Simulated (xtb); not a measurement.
# [CH11AlNSi2]− (SMILES C[SiH2][N]([AlH3-])[SiH3]): GFN2-xTB, part 2 of 2

xtb 6.7.1. The steps go on from the part before.

### 3 The triplet at the same level

The input, detailed.inp:

```
$chrg -1
$spin 2
$end
```

The input, input.xyz:

```xyz
16
CH11AlNSi2
C     -1.82956     1.09095     1.01813
Si    -0.01658     1.25461     0.44355
N      0.57627    -0.16192    -0.31205
Al     1.63477    -1.41756     0.67187
Si     0.06348    -0.60281    -1.88194
H     -2.17727     1.98846     1.52349
H     -1.93110     0.25705     1.70556
H     -2.49001     0.90550     0.17601
H      0.79606     1.63870     1.60599
H      0.00829     2.40745    -0.49729
H      2.71475    -2.03273    -0.34791
H      0.62677    -2.55031     1.22743
H      2.34718    -0.61169     1.86300
H      0.72858    -1.82092    -2.34734
H      0.34876     0.47880    -2.85598
H     -1.40040    -0.82355    -1.99250
```

The run is started by

```sh
$ xtb input.xyz -I detailed.inp --grad --gfn 2 | tee xtb.out
```

What it wrote:

```text
* xtb version 6.7.1
   ID    Z sym.   atoms
    1    6 C      1
    2   14 Si     2, 5
    3    7 N      3
    4   13 Al     4
    5    1 H      6-16

           -------------------------------------------------
          |                Calculation Setup                |
           -------------------------------------------------

          program call               : xtb input.xyz -I detailed.inp --grad --gfn 2
          coordinate file            : input.xyz
          omp threads                :                     1

molecular fragmentation (1/2 indicates fragments):
1111111112112122
# atoms in fragment 1/2:    12     4
 fragment masses (1/2) :      116.23        4.03
CMA distance (Bohr)    :   1.707
constraining FC (au)   :  0.0500

           -------------------------------------------------
          |                 G F N 2 - x T B                 |
           -------------------------------------------------

      * Hamiltonian:
        H0-scaling (s, p, d)           1.850000    2.230000    2.230000
        zeta-weighting                 0.500000
      * Dispersion:
        s8                             2.700000
        a1                             0.520000
        a2                             5.000000
        s9                             5.000000
      * Repulsion:
        kExp                           1.500000    1.000000
        rExp                           1.000000
      * Coulomb:
        alpha                          2.000000
        third order                    shell-resolved
        anisotropic                    true
        a3                             3.000000
        a5                             4.000000
        cn-shift                       1.200000
        cn-exp                         4.000000
        max-rad                        5.000000

          ...................................................
          :                      SETUP                      :
          :.................................................:
          :  # basis functions                  49          :
          :  # atomic orbitals                  46          :
          :  # shells                           24          :
          :  # electrons                        32          :
          :  max. iterations                   250          :
          :  Hamiltonian                  GFN2-xTB          :
          :  restarted?                      false          :
          :  GBSA solvation                  false          :
          :  PC potential                    false          :
          :  electronic temp.          300.0000000     K    :
          :  accuracy                    1.0000000          :
          :  -> integral cutoff          0.2500000E+02      :
          :  -> integral neglect         0.1000000E-07      :
          :  -> SCF convergence          0.1000000E-05 Eh   :
          :  -> wf. convergence          0.1000000E-03 e    :
          :  Broyden damping             0.4000000          :
          :  net charge                         -1          :
          :  unpaired electrons                  2          :
          ...................................................

 iter      E             dE          RMSdq      gap      omega  full diag
   1    -14.9191643 -0.149192E+02  0.894E+00    0.41       0.0  T
   2    -15.1942232 -0.275059E+00  0.827E+00    0.35       1.0  T
   3    -15.4146213 -0.220398E+00  0.558E+00    0.40       1.0  T
   4    -15.4557723 -0.411510E-01  0.545E+00    0.38       1.0  T
   5    -15.3665298  0.892425E-01  0.482E+00    0.44       1.0  T
   6    -15.3972773 -0.307475E-01  0.352E+00    0.44       1.0  T
   7    -15.4089712 -0.116939E-01  0.277E+00    0.32       1.0  T
   8    -15.4496349 -0.406637E-01  0.252E+00    0.36       1.0  T
   9    -15.4522080 -0.257308E-02  0.242E+00    0.38       1.0  T
  10    -15.4551121 -0.290413E-02  0.210E+00    0.39       1.0  T
  11    -15.4627019 -0.758982E-02  0.173E+00    0.42       1.0  T
  12    -15.4701638 -0.746188E-02  0.139E+00    0.43       1.0  T
  13    -15.4787924 -0.862864E-02  0.132E+00    0.44       1.0  T
  14    -15.4807105 -0.191800E-02  0.113E+00    0.45       1.0  T
  15    -15.4826883 -0.197785E-02  0.969E-01    0.45       1.0  T
  16    -15.4828053 -0.116995E-03  0.955E-01    0.45       1.0  T
  17    -15.4715010  0.113043E-01  0.106E+00    0.46       1.0  T
  18    -15.4810601 -0.955908E-02  0.733E-01    0.45       1.0  T
  19    -15.4797330  0.132709E-02  0.734E-01    0.45       1.0  T
  20    -15.4803623 -0.629366E-03  0.622E-01    0.45       1.0  T
  21    -15.4823141 -0.195178E-02  0.442E-01    0.45       1.0  T
  22    -15.4837713 -0.145714E-02  0.291E-01    0.45       1.0  T
  23    -15.4838522 -0.809223E-04  0.263E-01    0.45       1.0  T
  24    -15.4843151 -0.462953E-03  0.175E-01    0.45       1.0  T
  25    -15.4842699  0.451909E-04  0.170E-01    0.45       1.0  T
  26    -15.4843862 -0.116225E-03  0.123E-01    0.45       1.0  T
  27    -15.4845426 -0.156427E-03  0.318E-02    0.45       1.0  T
  28    -15.4845424  0.219520E-06  0.324E-02    0.45       1.0  T
  29    -15.4845494 -0.698974E-05  0.193E-02    0.45       1.3  T
  30    -15.4845538 -0.438881E-05  0.250E-03    0.45      10.0  T
  31    -15.4845538 -0.143592E-07  0.421E-04    0.45      59.4  T
  32    -15.4845538  0.865137E-08  0.922E-04    0.45      27.1  T

   *** convergence criteria satisfied after 32 iterations ***

         #    Occupation            Energy/Eh            Energy/eV
      -------------------------------------------------------------
         1        2.0000           -0.5711934             -15.5430
       ...           ...                  ...                  ...
        11        2.0000           -0.2619743              -7.1287
        12        2.0000           -0.2595338              -7.0623
        13        1.9998           -0.2395969              -6.5198
        14        1.9707           -0.2346448              -6.3850
        15        1.8080           -0.2326864              -6.3317
        16        1.2215           -0.2301266              -6.2621
        17        0.9998           -0.0254467              -0.6924 (HOMO)
        18        0.0002           -0.0088004              -0.2395 (LUMO)
        19                          0.0068828               0.1873
        20                          0.0198496               0.5401
        21                          0.0264630               0.7201
        22                          0.0336514               0.9157
       ...                                ...                  ...
        46                          1.2151892              33.0670
      -------------------------------------------------------------
                  HL-Gap            0.0166463 Eh            0.4530 eV
             Fermi-level           -0.1242222 Eh           -3.3803 eV

 transition dipole moment (au) for excitation:          16          17
     X       Y       Z
  -0.1001   0.0250   0.0698  total (au/Debye):    0.125   0.317
 dE (eV)             :    5.570
 oscillator strength :  0.29943E-02

 SCC (total)                   0 d,  0 h,  0 min,  0.020 sec
 SCC setup                      ...        0 min,  0.000 sec (  0.377%)
 Dispersion                     ...        0 min,  0.000 sec (  0.283%)
 classical contributions        ...        0 min,  0.000 sec (  0.114%)
 integral evaluation            ...        0 min,  0.002 sec (  8.794%)
 iterations                     ...        0 min,  0.012 sec ( 62.150%)
 molecular gradient             ...        0 min,  0.003 sec ( 17.354%)
 printout                       ...        0 min,  0.002 sec ( 10.884%)

         :::::::::::::::::::::::::::::::::::::::::::::::::::::
         ::                     SUMMARY                     ::
         :::::::::::::::::::::::::::::::::::::::::::::::::::::
         :: total energy             -15.326420623711 Eh    ::
         :: gradient norm              0.068171689942 Eh/a0 ::
         :: HOMO-LUMO gap              0.452969706036 eV    ::
         ::.................................................::
         :: SCC energy               -15.484508061902 Eh    ::
         :: -> isotropic ES            0.144021478990 Eh    ::
         :: -> anisotropic ES          0.008216340974 Eh    ::
         :: -> anisotropic XC          0.003002826761 Eh    ::
         :: -> dispersion             -0.015746174531 Eh    ::
         :: repulsion energy           0.158087438191 Eh    ::
         :: add. restraining           0.000000000000 Eh    ::
         :: total charge              -1.000000000010 e     ::
         :::::::::::::::::::::::::::::::::::::::::::::::::::::

           -------------------------------------------------
          |                Property Printout                |
           -------------------------------------------------

    * Orbital Energies and Occupations

         #    Occupation            Energy/Eh            Energy/eV
      -------------------------------------------------------------
         1        2.0000           -0.5711934             -15.5430
       ...           ...                  ...                  ...
         5        2.0000           -0.3416257              -9.2961
         6        2.0000           -0.3389792              -9.2241
         7        2.0000           -0.3280399              -8.9264
         8        2.0000           -0.2835930              -7.7170
         9        2.0000           -0.2767319              -7.5303
        10        2.0000           -0.2735862              -7.4447
        11        2.0000           -0.2619743              -7.1287
        12        2.0000           -0.2595338              -7.0623
        13        1.9998           -0.2395969              -6.5198
        14        1.9707           -0.2346448              -6.3850
        15        1.8080           -0.2326864              -6.3317
        16        1.2215           -0.2301266              -6.2621
        17        0.9998           -0.0254467              -0.6924 (HOMO)
        18        0.0002           -0.0088004              -0.2395 (LUMO)
        19                          0.0068828               0.1873
        20                          0.0198496               0.5401
        21                          0.0264630               0.7201
        22                          0.0336514               0.9157
        23                          0.0382068               1.0397
        24                          0.0477486               1.2993
        25                          0.0504210               1.3720
        26                          0.1106907               3.0120
        27                          0.1156025               3.1457
        28                          0.1278221               3.4782
       ...                                ...                  ...
        46                          1.2151892              33.0670
      -------------------------------------------------------------
                  HL-Gap            0.0166463 Eh            0.4530 eV
             Fermi-level           -0.1242222 Eh           -3.3803 eV

     #   Z          covCN         q      C6AA      α(0)
     1   6 C        3.648    -0.167    24.131     7.058
     2  14 Si       3.898     0.408    99.002    19.029
     3   7 N        2.419    -0.417    30.981     8.265
     4  13 Al       3.732     0.288    95.183    19.881
     5  14 Si       3.980     0.398    99.219    19.048
     6   1 H        0.925    -0.019     3.407     2.887
     7   1 H        0.925    -0.005     3.150     2.776
     8   1 H        0.925    -0.011     3.262     2.824
     9   1 H        0.917    -0.132     6.813     4.082
    10   1 H        0.911    -0.142     7.286     4.222
    11   1 H        0.863    -0.241    14.565     5.978
    12   1 H        0.860    -0.254    16.057     6.277
    13   1 H        0.864    -0.236    14.078     5.877
    14   1 H        0.918    -0.149     7.640     4.323
    15   1 H        0.912    -0.162     8.348     4.519
    16   1 H        0.912    -0.158     8.132     4.461

 Mol. C6AA /au·bohr⁶  :       4949.168489
 Mol. C8AA /au·bohr⁸  :     176253.916507
 Mol. α(0) /au        :        121.505793

Wiberg/Mayer (AO) data.
largest (>0.10) Wiberg bond orders for each atom

 ---------------------------------------------------------------------------
     #   Z sym  total        # sym  WBO       # sym  WBO       # sym  WBO
 ---------------------------------------------------------------------------
     1   6 C    3.917 --     6 H    1.010     7 H    1.007     8 H    1.007
                             2 Si   0.743
     2  14 Si   3.817 --     3 N    0.981     9 H    0.852    10 H    0.846
                             1 C    0.743     5 Si   0.256     4 Al   0.153
     3   7 N    3.080 --     2 Si   0.981     5 Si   0.922     4 Al   0.806
     4  13 Al   3.448 --     3 N    0.806    12 H    0.771    11 H    0.766
                            13 H    0.751     2 Si   0.153     5 Si   0.140
     5  14 Si   3.866 --     3 N    0.922    14 H    0.856    15 H    0.836
                            16 H    0.835     2 Si   0.256     4 Al   0.140
     6   1 H    0.999 --     1 C    1.010
     7   1 H    0.999 --     1 C    1.007
     8   1 H    0.999 --     1 C    1.007
     9   1 H    0.977 --     2 Si   0.852
    10   1 H    0.968 --     2 Si   0.846
    11   1 H    0.846 --     4 Al   0.766
    12   1 H    0.872 --     4 Al   0.771
    13   1 H    0.803 --     4 Al   0.751
    14   1 H    0.976 --     5 Si   0.856
    15   1 H    0.957 --     5 Si   0.836
    16   1 H    0.956 --     5 Si   0.835
 ---------------------------------------------------------------------------

Topologies differ in total number of bonds
Writing topology from bond orders to xtbtopo.mol

molecular dipole:
                 x           y           z       tot (Debye)
 q only:       -1.480       1.417      -0.256
   full:       -1.665       1.050       0.247       5.044
molecular quadrupole (traceless):
                xx          xy          yy          xz          yz          zz
 q only:       -1.862       9.004      -0.266      -2.447       0.962       2.128
  q+dip:        2.290       8.550      -0.182      -4.060      -2.209      -2.107
   full:        3.693       7.830      -0.930      -4.268      -2.892      -2.764

           -------------------------------------------------
          | TOTAL ENERGY              -15.326420623711 Eh   |
          | GRADIENT NORM               0.068171689942 Eh/α |
          | HOMO-LUMO GAP               0.452969706036 eV   |
           -------------------------------------------------

------------------------------------------------------------------------
------------------------------------------------------------------------
 total:
 * wall-time:     0 d,  0 h,  0 min,  0.029 sec
 *  cpu-time:     0 d,  0 h,  0 min,  0.028 sec
 * ratio c/w:     0.997 speedup
 SCF:
 * wall-time:     0 d,  0 h,  0 min,  0.020 sec
 *  cpu-time:     0 d,  0 h,  0 min,  0.020 sec
 * ratio c/w:     0.995 speedup
```

Standard error:

```text
normal termination of xtb
```

Wall time 0.046 s (1 thread of Intel Xeon Platinum 8375C at 2.90GHz (Ice Lake), shared host).

### 4 Summary of results

What follows sums up all 2 parts.

Level: GFN2-xTB.

```
                                        quantity          value
                           singlet: total energy   -15.51628 Eh
                            singlet: HOMO energy       -5.73 eV
                            singlet: LUMO energy       -1.07 eV
                          singlet: HOMO–LUMO gap        4.66 eV
                      singlet: dispersion energy  -45.19 kJ/mol
               singlet: largest force on an atom     0.007 eV/Å
         singlet: mean polarisability (D4 model)    125.8 bohr³
                           triplet: total energy   -15.32642 Eh
            triplet: HOMO energy (partly filled)       -0.69 eV
                            triplet: LUMO energy       -0.24 eV
                      triplet: dispersion energy  -41.34 kJ/mol
               triplet: largest force on an atom     2.569 eV/Å
         triplet: mean polarisability (D4 model)    121.5 bohr³
vertical energy of the triplet above the singlet       5.166 eV
```

**Reading.** The method runs without spin polarisation, so open shells lack the exchange term that lowers high spin: such gaps come out too high and can have the wrong sign. At this shape the triplet lies 5.17 eV (119 kcal/mol) above the singlet. For an anion a state so high probably lies above electron detachment.
